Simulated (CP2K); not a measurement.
# GFN2-xTB run of CH7NSSi2 (SMILES C=N[SiH2]S[SiH3])

What is the energy change on altering one bond length of CH7NSSi2 at GFN2-xTB? 

The results are computed with CP2K 2026.2.

2 further runs of the same task are left out: 1 that didn't finish, 1 set aside as unsound or not needed.

**1. The structure to begin with**

CH7NSSi2 has 12 atoms, charge 0, and is taken as a singlet. SMILES: `C=N[SiH2]S[SiH3]`. The coordinates come from a GFN2-xTB relaxation. This is one conformer, not always the lowest.

Bond lengths: C1–N2 1.248 Å, N2–Si3 1.717 Å, Si3–S4 2.152 Å, S4–Si5 2.143 Å, C1–H6 1.092 Å, C1–H7 1.087 Å, Si3–H8 1.456 Å, Si3–H9 1.455 Å, Si5–H10 1.456 Å, Si5–H11 1.454 Å, Si5–H12 1.457 Å. Some angles: C1–N2–Si3 135.6°, N2–Si3–S4 104.5°, Si3–S4–Si5 103.7°, N2–C1–H6 124.9°, N2–C1–H7 119.1°, N2–Si3–H8 121.4°, N2–Si3–H9 102.7°, S4–Si3–H8 102.9°, S4–Si3–H9 110.4°, S4–Si5–H10 109.2°.

**2. Energy and forces at GFN2-xTB**

run.inp

```
&GLOBAL
  PROJECT_NAME run
  RUN_TYPE ENERGY_FORCE
  PRINT_LEVEL MEDIUM
&END GLOBAL

&FORCE_EVAL
  METHOD Quickstep
  &DFT
    &QS
      METHOD XTB
      EPS_DEFAULT 1.0E-10
      &XTB
        GFN_TYPE TBLITE
        &TBLITE
          METHOD GFN2
        &END TBLITE
        CHECK_ATOMIC_CHARGES F
      &END XTB
    &END QS
    &POISSON
      PERIODIC NONE
      POISSON_SOLVER ANALYTIC
    &END POISSON
    &SCF
      SCF_GUESS ATOMIC
      EPS_SCF 1.0E-06
      MAX_SCF 150
      ADDED_MOS 8
      &DIAGONALIZATION
        ALGORITHM STANDARD
      &END DIAGONALIZATION
      &MIXING
        METHOD DIRECT_P_MIXING
        ALPHA 0.4
      &END MIXING
    &END SCF
    &PRINT
      &MOMENTS
        PERIODIC F
        REFERENCE COM
        MAX_MOMENT 1
      &END MOMENTS
      &MO ON
        ENERGIES T
        OCCUPATION_NUMBERS T
        NDIGITS 6
        &EACH
          QS_SCF 0
        &END EACH
        ADD_LAST NUMERIC
      &END MO
      &HIRSHFELD OFF
      &END HIRSHFELD
    &END PRINT
  &END DFT
  &SUBSYS
    &CELL
      ABC 13.5 14.6 15.4
      PERIODIC NONE
    &END CELL
    &COORD
      C      7.616880     8.972650     9.320905
      N      7.342740     7.784100     9.056575
      Si     6.077850     6.696640     9.462575
      S      5.008960     6.399870     7.618315
      Si     6.560130     6.041490     6.183045
      H      7.042710     9.611700     9.995775
      H      8.491040     9.428390     8.861795
      H      5.022500     7.074920    10.391365
      H      6.800720     5.488290     9.828865
      H      7.299190     7.275770     5.958095
      H      5.810630     5.625560     5.008635
      H      7.429240     4.988300     6.691905
    &END COORD
  &END SUBSYS
  &PRINT
    &FORCES ON
    &END FORCES
  &END PRINT
&END FORCE_EVAL
```

Started as:

```
$ OMP_NUM_THREADS=1 cp2k.psmp -i run.inp -o run.out
```

The program printed:

```text
CP2K| version string:                                       CP2K version 2026.2
[...]
 GLOBAL| Method name                                                        CP2K
[...]
 GLOBAL| Run type                                                   ENERGY_FORCE
[...]
                             - Atoms:                                         12
[...]
                             - Spherical basis functions:                     42
[...]
 Number of electrons:                                                         30
[...]
  *** SCF run converged in    20 steps ***
[...]
  Fermi energy:                                                -0.31574520286756
[...]
 TB_DIPOLE| Moment [Debye]          2.29663416       0.74549307       0.75300487
 TB_DIPOLE| Derivative [a.u.]       0.00000000       0.00000000       0.00000000
[...]
 ENERGY| Total FORCE_EVAL ( QS ) energy [hartree]            -15.376325855775100
 FORCES| Atomic forces [hartree/bohr]
 FORCES|   Atom     x               y               z               |f|
 FORCES|      1 -2.36060126E-05  2.05199054E-05 -1.95510636E-05   3.68856942E-05
 FORCES|      2 -1.24987953E-06 -5.54899219E-05  5.30180652E-06   5.57566389E-05
 FORCES|      3  2.97237813E-05 -3.23913755E-05 -9.41054209E-05   1.03867871E-04
 FORCES|      4  7.08195850E-05  1.94840322E-06  7.07077843E-05   1.00093959E-04
 FORCES|      5 -7.21711905E-05 -2.36409055E-04  2.00435883E-05   2.47991265E-04
 FORCES|      6 -9.18234573E-06  1.66220358E-05  1.62782301E-05   2.50117637E-05
 FORCES|      7  3.09020946E-05  2.63179208E-06 -2.12508943E-05   3.75960941E-05
 FORCES|      8 -5.75787192E-05  1.99633746E-05 -3.22258772E-07   6.09421782E-05
 FORCES|      9 -1.99527886E-05 -1.58878566E-05  6.31588008E-06   2.62759986E-05
 FORCES|     10  5.75276877E-05  2.09337362E-04 -6.02669456E-05   2.25307947E-04
 FORCES|     11  3.61696529E-05  5.42422953E-05  8.19173670E-05   1.04694438E-04
 FORCES|     12 -4.14018652E-05  1.49130403E-05 -5.06807313E-06   4.42967107E-05
 FORCES| Sum     4.24329625E-17 -2.24633138E-17 -1.78351257E-16
[...]
```

Run time: 0.24 s. Hardware: 1 thread of Arm Neoverse V2, shared host.

**3. The distorted shape**

job.inp

```
&GLOBAL
 PROJECT job
 RUN_TYPE ENERGY_FORCE
 PRINT_LEVEL MEDIUM
&END GLOBAL
&FORCE_EVAL
 METHOD QUICKSTEP
 &DFT
  CHARGE 0
  MULTIPLICITY 1
  &QS
   METHOD XTB
   EPS_DEFAULT 1.0E-10
   &XTB
    GFN_TYPE TBLITE
    &TBLITE
     METHOD GFN2
    &END TBLITE
    CHECK_ATOMIC_CHARGES F
   &END XTB
  &END QS
  &POISSON
   PERIODIC NONE
   POISSON_SOLVER ANALYTIC
  &END POISSON
  &SCF
   SCF_GUESS ATOMIC
   EPS_SCF 1.0E-06
   MAX_SCF 150
   ADDED_MOS 8
   &DIAGONALIZATION
    ALGORITHM STANDARD
   &END DIAGONALIZATION
   &MIXING
    METHOD DIRECT_P_MIXING
    ALPHA 0.4
   &END MIXING
  &END SCF
  &PRINT
   &MOMENTS
    PERIODIC F
    REFERENCE COM
    MAX_MOMENT 1
   &END MOMENTS
   &MO ON
    ENERGIES T
    OCCUPATION_NUMBERS T
    NDIGITS 6
    &EACH
     QS_SCF 0
    &END EACH
    ADD_LAST NUMERIC
   &END MO
   &HIRSHFELD OFF
   &END HIRSHFELD
  &END PRINT
 &END DFT
 &SUBSYS
  &CELL
   ABC [angstrom] 13.5 14.6 15.4
   PERIODIC NONE
  &END CELL
  &COORD
   C      7.616880     8.972650     9.320905
   N      7.342740     7.784100     9.056575
   Si     6.077850     6.696640     9.462575
   S      5.008960     6.399870     7.618315
   Si     6.560130     6.041490     6.183045
   H      7.042710     9.611700     9.995775
   H      8.491040     9.428390     8.861795
   H      5.022500     7.074920    10.391365
   H      6.800720     5.488290     9.828865
   H      8.038239     8.510031     5.733148
   H      5.810630     5.625560     5.008635
   H      7.429240     4.988300     6.691905
  &END COORD
 &END SUBSYS
 &PRINT
  &FORCES ON
  &END FORCES
 &END PRINT
&END FORCE_EVAL
```

Started as:

```
$ OMP_NUM_THREADS=1 cp2k.psmp job.inp > job.out
```

The program printed:

```text
CP2K| version string:                                       CP2K version 2026.2
[...]
 GLOBAL| Method name                                                        CP2K
[...]
 GLOBAL| Run type                                                   ENERGY_FORCE
[...]
                             - Atoms:                                         12
[...]
                             - Spherical basis functions:                     42
[...]
 Number of electrons:                                                         30
[...]
  *** SCF run converged in    25 steps ***
[...]
  Fermi energy:                                                -0.32440057109299
[...]
 TB_DIPOLE| Moment [Debye]          0.37479033      -1.73057174       2.37438502
 TB_DIPOLE| Derivative [a.u.]       0.00000000       0.00000000       0.00000000
[...]
 ENERGY| Total FORCE_EVAL ( QS ) energy [hartree]            -15.258740823184713
 FORCES| Atomic forces [hartree/bohr]
 FORCES|   Atom     x               y               z               |f|
 FORCES|      1  1.40627060E-03  5.93939352E-04 -7.17035301E-04   1.68656473E-03
 FORCES|      2 -3.13183771E-03 -1.97014550E-03  5.75404439E-04   3.74445870E-03
 FORCES|      3  5.92661483E-03  4.02485350E-03  4.10621995E-03   8.25743613E-03
 FORCES|      4  3.85896595E-03  7.13156298E-05 -7.93540961E-03   8.82425237E-03
 FORCES|      5  6.29698848E-03  2.01653036E-02  1.43149131E-03   2.11740572E-02
 FORCES|      6 -3.30370212E-04 -1.62659496E-04 -3.18518357E-04   4.86884516E-04
 FORCES|      7 -3.56683749E-04 -9.29611536E-04 -1.44281005E-04   1.00609041E-03
 FORCES|      8 -9.93027552E-04 -7.67277962E-04 -6.84518330E-05   1.25678353E-03
 FORCES|      9 -7.39351367E-04 -6.00953079E-04 -4.08688174E-04   1.03673095E-03
 FORCES|     10 -1.72746573E-02 -2.90045344E-02  5.30157962E-03   3.41728481E-02
 FORCES|     11  1.90554383E-03  4.26602904E-03 -1.68686248E-03   4.96745469E-03
 FORCES|     12  3.43154417E-03  4.31374089E-03 -1.35448561E-04   5.51381920E-03
 FORCES| Sum     2.55871713E-17  1.36175793E-16  9.35395424E-17
[...]
```

Run time: 0.24 s. Hardware: 1 thread of Arm Neoverse V2, shared host.

**4. Summary of results**

Level: GFN2-xTB.

```
                                                           quantity         value
                                          first shape: total energy  -15.37633 Eh
             first shape: dipole moment (from atomic charges alone)        2.53 D
                                           first shape: HOMO energy      -9.90 eV
                                           first shape: LUMO energy      -7.70 eV
                                         first shape: HOMO–LUMO gap       2.20 eV
                              first shape: largest force on an atom    0.013 eV/Å
                                      distorted shape: total energy  -15.25874 Eh
         distorted shape: dipole moment (from atomic charges alone)        2.96 D
                                       distorted shape: HOMO energy      -9.44 eV
                                       distorted shape: LUMO energy      -8.22 eV
                                     distorted shape: HOMO–LUMO gap       1.22 eV
                          distorted shape: largest force on an atom    1.757 eV/Å
energy change with the Si5–H10 bond stretched from 1.456 to 2.912 Å      3.200 eV
```

In words: One bond (distorted shape) is far stretched, which a spin-restricted single reference describes badly. With the Si5–H10 bond stretched from 1.456 to 2.912 Å the energy rises by 3.20 eV (309 kJ/mol). A restricted reference can't describe the breaking bond well at this length. The dipole (first shape) comes from point charges on the atoms alone, without atomic dipoles, so it is partial. The dipole (distorted shape) comes from point charges on the atoms alone, without atomic dipoles, so it is partial.
